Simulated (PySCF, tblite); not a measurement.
**C₄H₇ClGeO: geometry, infrared bands and NMR shifts**

What infrared bands and NMR shifts should C₄H₇ClGeO (`[Cl][Ge@@H]1[CH2]C=CO[CH2]1`) show?

The runs use tblite 0.8.0 and PySCF 2.14.0, with density-fitted response routines of our own; the level of theory stands in each step. All values are computed, except where a source is named. Atoms count from 0, in the outputs and in this text.

### Step 1. Starting geometry

14 atoms, charge 0, multiplicity 1; geometry from: force field or distance geometry start.

Bonds of the start (Å): Cl0–Ge1 2.15, Ge1–C2 1.98, C2–C3 1.47, C3–C4 1.33, C4–O5 1.37, O5–C6 1.41, C6–Ge1 1.97, Ge1–H7 1.53, C2–H8 1.09, C2–H9 1.11, C3–H10 1.06, C4–H11 1.10, C6–H12 1.08, C6–H13 1.11.

### Step 2. Relaxing the molecule with GFN2-xTB

What the job is given:

```
{"job": {"kind": "relax", "xc": "GFN2-xTB", "basis": "xTB"}, "charge": 0, "multiplicity": 1}
Cl    -1.432600     0.731000    -2.302200
Ge    -1.320200     0.506900    -0.169600
C      0.374800     1.343500     0.418700
C      1.419000     0.476600    -0.148800
C      1.442800    -0.846500    -0.039900
O      0.409000    -1.465700     0.611900
C     -0.938800    -1.388100     0.202900
H     -2.529000     1.032800     0.603800
H      0.377300     2.365400     0.040100
H      0.419800     1.256000     1.523700
H      2.225300     0.937600    -0.668500
H      2.284600    -1.371300    -0.503600
H     -1.190400    -1.934500    -0.688600
H     -1.542300    -1.644200     1.097900
```

The run is started by

```console
$ OMP_NUM_THREADS=1 python probes_run.py task.json out
```

The driver reads the jobs from task.json and runs them one after another.

What it wrote:

```text
step      E/eV     max force
  0    -616.66352    2.122
  1    -616.80852    1.157
  2    -616.93491    0.799
  3    -616.97959    0.851
  4    -617.02488    0.500
  5    -617.04938    0.319
  6    -617.06319    0.311
  7    -617.07621    0.278
  8    -617.08274    0.207
  9    -617.08824    0.166
 10    -617.09178    0.161
 11    -617.09466    0.136
 12    -617.09733    0.133
 13    -617.09980    0.141
 14    -617.10154    0.110
 15    -617.10257    0.083
 16    -617.10330    0.078
 17    -617.10398    0.082
 18    -617.10457    0.064
 19    -617.10505    0.056
 20    -617.10553    0.057
 21    -617.10609    0.087
 22    -617.10672    0.087
 23    -617.10733    0.058
 24    -617.10796    0.068
 25    -617.10879    0.090
 26    -617.11006    0.151
 27    -617.11191    0.182
 28    -617.11418    0.160
 29    -617.11670    0.143
 30    -617.11956    0.151
 31    -617.12274    0.202
 32    -617.12575    0.190
 33    -617.12791    0.123
 34    -617.12922    0.123
 35    -617.13025    0.099
 36    -617.13146    0.129
 37    -617.13268    0.140
 38    -617.13377    0.116
 39    -617.13461    0.063
 40    -617.13517    0.054
 41    -617.13553    0.059
 42    -617.13612    0.080
 43    -617.13657    0.080
 44    -617.13700    0.060
 45    -617.13735    0.051
 46    -617.13768    0.055
 47    -617.13812    0.084
 48    -617.13880    0.111
 49    -617.13971    0.109
 50    -617.14069    0.080
 51    -617.14147    0.059
 52    -617.14221    0.073
 53    -617.14314    0.097
 54    -617.14421    0.095
 55    -617.14529    0.099
 56    -617.14620    0.106
 57    -617.14723    0.082
 58    -617.14847    0.086
 59    -617.15037    0.089
 60    -617.15148    0.095
 61    -617.15254    0.126
 62    -617.15430    0.117
 63    -617.15706    0.115
 64    -617.15934    0.093
 65    -617.16028    0.129
 66    -617.16147    0.074
 67    -617.16242    0.094
 68    -617.16406    0.107
 69    -617.16566    0.126
 70    -617.16761    0.124
 71    -617.16950    0.165
 72    -617.17180    0.122
 73    -617.17079    0.309
 74    -617.17524    0.089
 75    -617.17696    0.072
 76    -617.17702    0.356
 77    -617.18156    0.093
 78    -617.18319    0.076
 79    -617.17768    0.480
 80    -617.18551    0.058
 81    -617.18660    0.057
 82    -617.18780    0.204
 83    -617.18874    0.069
 84    -617.18908    0.051
 85    -617.18969    0.052
 86    -617.18993    0.056
 87    -617.19034    0.054
 88    -617.19114    0.055
 89    -617.19147    0.058
 90    -617.19176    0.039
 91    -617.19207    0.040
 92    -617.19229    0.051
 93    -617.19247    0.036
 94    -617.19262    0.030
 95    -617.19275    0.019
 96    -617.19284    0.021
 97    -617.19290    0.022
 98    -617.19295    0.014
 99    -617.19300    0.013
100    -617.19303    0.015
101    -617.19305    0.014
102    -617.19307    0.009
```

Relaxation path: (not every step is listed)

```csv
step,energy from step 0 (eV),largest force (eV/Å)
0,0.0000,2.1218
1,-0.1450,1.1571
2,-0.2714,0.7986
3,-0.3161,0.8509
4,-0.3614,0.5003
5,-0.3859,0.3193
6,-0.3997,0.3112
7,-0.4127,0.2784
8,-0.4192,0.2075
16,-0.4398,0.0775
24,-0.4444,0.0685
32,-0.4622,0.1901
40,-0.4717,0.0536
48,-0.4753,0.1107
56,-0.4827,0.1059
64,-0.4958,0.0934
72,-0.5083,0.1218
80,-0.5220,0.0580
88,-0.5276,0.0546
96,-0.5293,0.0210
97,-0.5294,0.0219
98,-0.5294,0.0145
99,-0.5295,0.0132
100,-0.5295,0.0149
101,-0.5295,0.0138
102,-0.5296,0.0093
```

Close pairs (by a distance rule), those that changed most:

```csv
bond,before (Å),after (Å),change (Å)
Cl0–Ge1,2.147,2.114,-0.033
C2–C3,1.471,1.504,+0.033
Ge1–C6,1.969,2.000,+0.032
C6–H12,1.075,1.101,+0.025
C6–H13,1.109,1.091,-0.018
C3–H10,1.064,1.082,+0.017
C2–H9,1.109,1.092,-0.017
C4–O5,1.370,1.359,-0.011
```

The next job starts from the end point, and lists it.

### Step 3. Harmonic vibrations with GFN2-xTB

What the job is given:

```
{"job": {"kind": "ir", "xc": "GFN2-xTB", "basis": "xTB"}, "charge": 0, "multiplicity": 1}
Cl    -2.754623     1.165504    -1.363644
Ge    -1.383176     0.529177     0.113761
C      0.391635     1.388446    -0.105162
C      1.483771     0.398053     0.189988
C      1.385609    -0.905970     0.419582
O      0.312906    -1.739315     0.444012
C     -0.865371    -1.369537    -0.243864
H     -2.016787     0.751795     1.479618
H      0.507488     1.769057    -1.126344
H      0.507410     2.249037     0.556992
H      2.480096     0.818459     0.218905
H      2.272929    -1.475624     0.670058
H     -0.706241    -1.475760    -1.327691
H     -1.616324    -2.103796     0.051624
```

What it wrote:

```text
mode    cm-1     km/mol
  1      54.2      1.08
  2      95.1      4.20
  3     134.0      6.60
  4     168.6      1.46
  5     246.5      4.06
  6     360.5      5.71
  7     373.4     56.56
  8     416.3     21.23
  9     524.3     46.80
 10     561.7      8.68
 11     593.4     39.23
 12     615.1    125.32
 13     711.4     72.82
 14     738.4     67.88
 15     790.3     13.40
 16     825.2     25.98
 17     887.8      4.97
 18     901.0     17.25
 19     984.2     26.19
 20    1101.7     43.99
 21    1103.5     79.43
 22    1190.5     26.43
 23    1208.0      1.81
 24    1246.4      5.09
 25    1287.6     22.12
 26    1343.8     41.65
 27    1430.9      2.34
 28    1437.6      2.04
 29    1724.9    111.57
 30    1834.2    353.10
 31    2839.0     42.52
 32    2899.8     35.25
 33    2951.6     21.56
 34    2967.9     17.17
 35    3041.1     10.40
 36    3058.2     69.70
```

The strongest bands and the atoms that carry them (share of the mass-weighted mode):

```csv
cm⁻¹,km/mol,atoms
373,56.6,"Cl0 59 %, Ge1 34 %"
615,125.3,"H7 64 %, C6 10 %"
711,72.8,"H10 22 %, C2 14 %, H8 14 %, H7 13 %"
738,67.9,"H13 21 %, H12 21 %, C6 18 %, H7 15 %"
1104,79.4,"H9 28 %, O5 27 %, H10 14 %, C6 13 %"
1725,111.6,"C4 47 %, C3 47 %"
1834,353.1,H7 98 %
3058,69.7,"H10 76 %, H11 17 %"
```

### Step 4. NMR shieldings: PBE0/pcSseg-1

The job, as its differences from that of step 3:

```diff
@@ -1,2 +1,2 @@
-{"job": {"kind": "ir", "xc": "GFN2-xTB", "basis": "xTB"}, "charge": 0, "multiplicity": 1}
+{"job": {"kind": "nmr", "xc": "PBE0", "basis": "pcSseg-1"}, "charge": 0, "multiplicity": 1}
 Cl    -2.754623     1.165504    -1.363644
```

With the program's defaults for keys left out, this is: GIAO PBE0/pcSseg-1 NMR shielding, non-relativistic, gas phase.

What it wrote:

```text
coarse grid: 56936 points
cycle   1  E = -2768.0193834439  dE =  2.702e-01  |g| = 1.018e+00  |ddm| = 3.570e+00
cycle   2  E = -2767.9392504648  dE =  8.013e-02  |g| = 1.194e+00  |ddm| = 1.418e+00
cycle   3  E = -2768.1235158816  dE = -1.843e-01  |g| = 1.616e-01  |ddm| = 9.544e-01
cycle   4  E = -2768.1271661470  dE = -3.650e-03  |g| = 7.989e-02  |ddm| = 1.595e-01
cycle   5  E = -2768.1282178018  dE = -1.052e-03  |g| = 1.662e-02  |ddm| = 7.098e-02
cycle   6  E = -2768.1282811153  dE = -6.331e-05  |g| = 5.907e-03  |ddm| = 1.941e-02
cycle   7  E = -2768.1282890340  dE = -7.919e-06  |g| = 1.042e-03  |ddm| = 5.211e-03
final grid: 118432 points
cycle   8  E = -2768.1282599310  dE =  7.334e-08  |g| = 1.314e-03  |ddm| = 2.812e-03
cycle   9  E = -2768.1282593155  dE =  6.155e-07  |g| = 2.085e-03  |ddm| = 2.927e-03
cycle  10  E = -2768.1282603345  dE = -1.019e-06  |g| = 2.952e-04  |ddm| = 1.859e-03
cycle  11  E = -2768.1282603534  dE = -1.898e-08  |g| = 5.620e-05  |ddm| = 2.903e-04
cycle  12  E = -2768.1282603539  dE = -4.593e-10  |g| = 5.717e-06  |ddm| = 3.993e-05
converged SCF energy = -2768.1282603539

GIAO shielding tensors (ppm)
atom      isotropic    diamagn.    paramagn.     s11        s22        s33       span
  0 Cl    1010.680    1148.095    -137.414    986.725   1019.792   1025.523     38.797
  1 Ge    1348.656    2755.455   -1406.799   1221.579   1329.415   1494.973    273.394
  2 C      168.882     250.056     -81.174    150.737    170.075    185.834     35.097
  3 C       84.054     257.498    -173.444     -8.634    103.537    157.258    165.892
  4 C       33.643     247.758    -214.115    -70.203     61.433    109.699    179.902
  5 O      231.554     395.140    -163.586    131.731    244.704    318.227    186.496
  6 C      123.580     247.792    -124.212     89.211    104.766    176.763     87.552
  7 H       26.026      27.811      -1.785     18.944     21.330     37.803     18.859
  8 H       29.705      29.625       0.081     24.622     28.480     36.015     11.393
  9 H       29.671      29.453       0.217     24.709     27.841     36.461     11.752
 10 H       26.942      30.540      -3.598     23.013     27.442     30.371      7.358
 11 H       25.330      28.943      -3.612     21.428     26.724     27.839      6.411
 12 H       27.535      29.590      -2.055     22.036     28.709     31.860      9.824
 13 H       27.107      28.676      -1.569     22.326     27.677     31.319      8.993
```

Wall time 31 s (1 thread of Arm Neoverse V1, shared host); peak memory 0.8 GiB.

The references, computed at this level on geometries of the same kind, shield at (ppm): 1H TMS 31.72, 13C TMS 186.9, 17O H2O 336.1, 73Ge GeMe4 1331, 35Cl HCl 950. Their shielding less the atom's gives the shift. The references are single molecules in the gas phase, so shifts against H2O, NH3, PH3, H3PO4 or CFCl3 are not on the usual liquid scales and can be off by tens of ppm.

```csv
atoms,environment,σ (ppm),δ (ppm)
C4,alkene carbon bearing oxygen,33.6,153.3
C3,β carbon of an enol-ether or enamine type C=C,84.1,102.9
C6,sp3 CH2 bonded to Ge and O,123.6,63.3
C2,allylic sp3 CH2 bonded to Ge,168.9,18.0
H11,hydrogen on an alkene carbon bearing oxygen,25.33,6.39
H7,"hydrogen on a germanium bonded to 2 C, Cl, in a 6-membered ring",26.03,5.69
H10,hydrogen on a β carbon of an enol-ether or enamine type C=C,26.94,4.77
H13,hydrogen on an sp3 CH2 bonded to Ge and O,27.11,4.61
H12,hydrogen on an sp3 CH2 bonded to Ge and O,27.54,4.18
H9,hydrogen on an allylic sp3 CH2 bonded to Ge,29.67,2.05
H8,hydrogen on an allylic sp3 CH2 bonded to Ge,29.71,2.01
Cl0,chlorine bonded to Ge,1011,-61
Ge1,"germanium bonded to 2 C, Cl, H, in a 6-membered ring",1349,-18
O5,ether oxygen,231.6,104.5
```

Charges from the same density, by scheme (e):

```csv
atoms,Mulliken,IAO,Hirshfeld,ESP fit
Cl0,-0.34,-0.31,-0.16,-0.21
Ge1,0.64,0.80,0.38,0.20
C2,-0.44,-0.52,-0.15,0.07
C3,-0.27,-0.24,-0.09,-0.30
C4,0.18,0.03,0.01,0.00
O5,-0.46,-0.33,-0.12,-0.29
C6,-0.15,-0.31,-0.08,0.09
```

Mayer bond orders: Cl0–Ge1 0.94, Ge1–C2 0.96, C2–C3 1.00, C3–C4 1.84, C4–O5 1.04, O5–C6 0.86, C6–Ge1 0.94.

Ring of atoms Ge1, C2, C3, C4, O5, C6: NICS(0) -0.4, NICS(1) -1.2, NICS(1)zz 3.6 ppm (means of both faces).

### Step 5. Outcome

| quantity | value |
| --- | --- |
| strongest single infrared mode (GFN2-xTB) | 1834 cm⁻¹, 353 km/mol |
| zero-point energy (GFN2-xTB) | 61.0 kcal/mol |
| 13C shifts against TMS (PBE0/pcSseg-1) | 153.3, 102.9, 63.3, 18.0 ppm |
| 1H shifts against TMS (PBE0/pcSseg-1) | 6.39, 5.69, 4.77, 4.61, 4.18, 2.05, 2.01 ppm |
| 35Cl shifts against HCl (PBE0/pcSseg-1) | -61 ppm |
| 73Ge shifts against GeMe4 (PBE0/pcSseg-1) | -18 ppm |
| 17O shifts against H2O (PBE0/pcSseg-1) | 104.5 ppm |

Over 102 steps the energy fell by 0.530 eV; of the close pairs, Cl0–Ge1 changed most, 2.147 to 2.114 Å. No mode is imaginary among the 36: a minimum at this level. The strongest single mode, at 1834 cm⁻¹, moves mainly H7. GFN2-xTB is a fitted tight-binding method: band positions and strengths are rough. Its intensities can rank the bands wrongly. The most deshielded carbon is C4 (alkene carbon bearing oxygen), at 153.3 ppm: an sp2 carbon further deshielded by the attached heteroatom. H11 (hydrogen on an alkene carbon bearing oxygen) lies farthest downfield among hydrogen, at 6.39 ppm; olefinic region. At PBE0/pcSseg-1: The widest tensor belongs to Ge1: span 273 ppm, with a paramagnetic part of -1407 ppm. Spin-orbit coupling is left out, which matters for shieldings and couplings at and beside the heavy atoms.
